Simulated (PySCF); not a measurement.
# C5H5ClO: a tour of settings, part 2 of 2

PySCF 2.14.0. Atoms count from 0. The steps go on from the part before.

## (6) J couplings: PBE0/def2-SVP

Job settings and geometry (Å):

```
{"job": {"kind": "j", "xc": "PBE0", "basis": "def2-SVP"}, "charge": 0, "multiplicity": 1}
C     -1.919182     0.304010     0.092798
C     -0.454294     0.069407     0.019366
C      0.305664    -1.035753     0.255444
C      1.656157    -0.661790     0.027187
C      1.606757     0.648290    -0.332217
Cl     2.842205     1.742171    -0.749761
O      0.342478     1.106444    -0.342644
H     -2.141508     1.090310     0.812731
H     -2.421216    -0.609847     0.394323
H     -2.302266     0.621165    -0.875994
H     -0.042757    -2.002408     0.555768
H      2.529160    -1.272685     0.116972
```

With the program's defaults for keys left out, this is: PBE0/def2-SVP indirect spin-spin coupling, non-relativistic, gas phase.

The program printed:

```text
coarse grid: 11240 points
cycle   1  E = -727.9927899410  dE =  1.295e+00  |g| = 5.119e-01  |ddm| = 4.008e+00
cycle   2  E = -727.9480120570  dE =  4.478e-02  |g| = 6.949e-01  |ddm| = 9.954e-01
cycle   3  E = -728.0511560973  dE = -1.031e-01  |g| = 8.363e-02  |ddm| = 6.239e-01
cycle   4  E = -728.0526238691  dE = -1.468e-03  |g| = 3.916e-02  |ddm| = 1.288e-01
cycle   5  E = -728.0529486902  dE = -3.248e-04  |g| = 1.258e-02  |ddm| = 4.475e-02
cycle   6  E = -728.0529791130  dE = -3.042e-05  |g| = 3.257e-03  |ddm| = 1.234e-02
cycle   7  E = -728.0529813284  dE = -2.215e-06  |g| = 1.161e-03  |ddm| = 4.209e-03
final grid: 105856 points
cycle   8  E = -728.1433241398  dE = -1.411e-05  |g| = 1.072e-02  |ddm| = 2.991e-02
cycle   9  E = -728.1432856062  dE =  3.853e-05  |g| = 1.760e-02  |ddm| = 2.160e-02
cycle  10  E = -728.1433472659  dE = -6.166e-05  |g| = 1.929e-03  |ddm| = 1.466e-02
cycle  11  E = -728.1433482060  dE = -9.401e-07  |g| = 3.211e-04  |ddm| = 2.386e-03
cycle  12  E = -728.1433482295  dE = -2.351e-08  |g| = 7.981e-05  |ddm| = 4.052e-04
cycle  13  E = -728.1433482309  dE = -1.415e-09  |g| = 2.772e-05  |ddm| = 1.062e-04
cycle  14  E = -728.1433482311  dE = -1.976e-10  |g| = 7.830e-06  |ddm| = 4.440e-05
converged SCF energy = -728.1433482311

Indirect spin-spin couplings (Hz)
  i      j    bonds     total        FC       PSO       DSO        SD
  0 C    1 C    1    129.579   130.486    -1.173     0.266         -
  0 C    2 C    2      7.281     7.588    -0.272    -0.034         -
  0 C    3 C    3      4.602     4.656     0.032    -0.085         -
  0 C    4 C    3      3.395     3.473     0.007    -0.084         -
  0 C    6 O    2    -15.314   -15.663     0.355    -0.005         -
  0 C    7 H    1    169.674   168.097     0.877     0.700         -
  0 C    8 H    1    171.405   169.849     0.866     0.690         -
  0 C    9 H    1    169.708   168.132     0.877     0.699         -
  0 C   10 H    3      1.737     1.813     0.032    -0.107         -
  1 C    2 C    1    179.686   186.731    -7.344     0.300         -
  1 C    3 C    2     -6.426    -6.406    -0.048     0.029         -
  1 C    4 C    2     19.274    18.763     0.475     0.036         -
  1 C    6 O    1     21.891    16.168     5.899    -0.176         -
  1 C    7 H    2    -15.458   -15.437    -0.050     0.030         -
  1 C    8 H    2     -4.268    -4.165    -0.146     0.043         -
  1 C    9 H    2    -15.446   -15.425    -0.049     0.029         -
  1 C   10 H    2      2.512     3.879    -1.064    -0.303         -
  1 C   11 H    3      9.438     9.692     0.272    -0.526         -
  2 C    3 C    1    138.178   141.999    -4.089     0.268         -
  2 C    4 C    2     -0.597    -0.925     0.275     0.053         -
  2 C    6 O    2     -0.861    -1.987     1.121     0.005         -
  2 C    7 H    3      7.138     7.269     0.198    -0.328         -
  2 C    8 H    3      2.757     2.966    -0.283     0.074         -
  2 C    9 H    3      7.147     7.277     0.198    -0.328         -
  2 C   10 H    1    238.645   237.607     0.038     1.000         -
  2 C   11 H    2      0.269     1.021    -0.396    -0.356         -
  3 C    4 C    1    199.971   206.047    -6.415     0.339         -
  3 C    6 O    2     -3.928    -4.978     1.044     0.006         -
  3 C    7 H    4     -2.772    -2.638     0.182    -0.316         -
  3 C    9 H    4     -2.779    -2.644     0.182    -0.317         -
  3 C   10 H    2      1.020     1.787    -0.430    -0.337         -
  3 C   11 H    1    244.533   243.476     0.029     1.028         -
  4 C    6 O    1     20.716    14.860     6.049    -0.192         -
  4 C    7 H    4      3.622     3.661     0.228    -0.267         -
  4 C    8 H    4      0.968     1.097     0.210    -0.339         -
  4 C    9 H    4      3.627     3.666     0.228    -0.268         -
  4 C   10 H    3     12.218    12.336     0.369    -0.487         -
  4 C   11 H    2     -0.695     0.344    -0.824    -0.215         -
  6 O    7 H    3     -1.004    -1.042     0.080    -0.042         -
  6 O    8 H    3    -10.934   -11.165    -0.003     0.234         -
  6 O    9 H    3     -0.974    -1.013     0.081    -0.041         -
  6 O   10 H    3     -2.927    -3.279     0.029     0.322         -
  6 O   11 H    3     -2.399    -2.693    -0.027     0.322         -
  7 H    8 H    2    -13.618   -13.100     2.130    -2.648         -
  7 H    9 H    2    -16.170   -15.772     2.084    -2.481         -
  7 H   10 H    4     -2.072    -1.689     0.834    -1.217         -
  7 H   11 H    5      0.172     0.619     0.900    -1.347         -
  8 H    9 H    2    -13.623   -13.106     2.130    -2.648         -
  8 H   10 H    4      0.229    -0.048    -0.644     0.920         -
  9 H   10 H    4     -2.075    -1.692     0.833    -1.216         -
  9 H   11 H    5      0.172     0.619     0.901    -1.348         -
 10 H   11 H    3      2.196     2.474     0.633    -0.912         -
```

Run time: 7.6 s. Hardware: 1 thread of AMD EPYC 9R14, shared host; peak memory 0.74 GiB.

The basis is not made for couplings: without tight functions at the nuclei these values are rough.

This run: J(C3,H11) 244.5 Hz, J(C2,H10) 238.6 Hz, J(C3,C4) 200.0 Hz (means over like pairs).

## (7) Run by run: spin-spin couplings

Couplings (Hz), each a mean over the pairs like the one named, with basis size and wall time:

```tsv
run	C3–H11	C2–H10	C1–C2	C0–H7	C3–C4	C2–C3	C0–C1	functions	time
BHandHLYP/aug-cc-pVDZ	207.3	200.7	159.0	152.6	151.6	142.5	101.0	210	38 s
B3LYP/6-31G*	173.1	169.3	93.4	147.2	105.1	76.5	65.9	112	15 s
PBE0/def2-SVP	244.5	238.6	179.7	170.3	200.0	138.2	129.6	127	7.6 s
```

## (8) Outcome

The summary covers parts 1 to 2.

| quantity | value |
| --- | --- |
| lowest singlet (CAM-B3LYP/def2-SVPD) | 5.85 eV (212 nm), f = 0.289 |
| largest coupling of the table (BHandHLYP/aug-cc-pVDZ) | 1J(C,H) C3–H11, 207.3 Hz |
| range of J(C3,H11), mean over like pairs | 173.1 to 244.5 Hz |
| property runs in this session | 5, of which 0 failed and 1 gave unsound results |

What this shows: Single values in the summary come from the first run of each kind that ended normally (BHandHLYP/aug-cc-pVDZ; CAM-B3LYP/def2-SVPD), which need not be the best level. The first singlet state (HOMO→LUMO 0.97) lies at 5.85 eV and is bright. Of the pairs tabulated at BHandHLYP/aug-cc-pVDZ, C3–H11 couples most strongly (207.3 Hz; Fermi contact 206.3 Hz). The coupling C3–H11, as a mean over pairs of its kind, runs from 173.1 Hz (B3LYP/6-31G*) to 244.5 Hz (PBE0/def2-SVP). Couplings from bases without tight functions are rough.
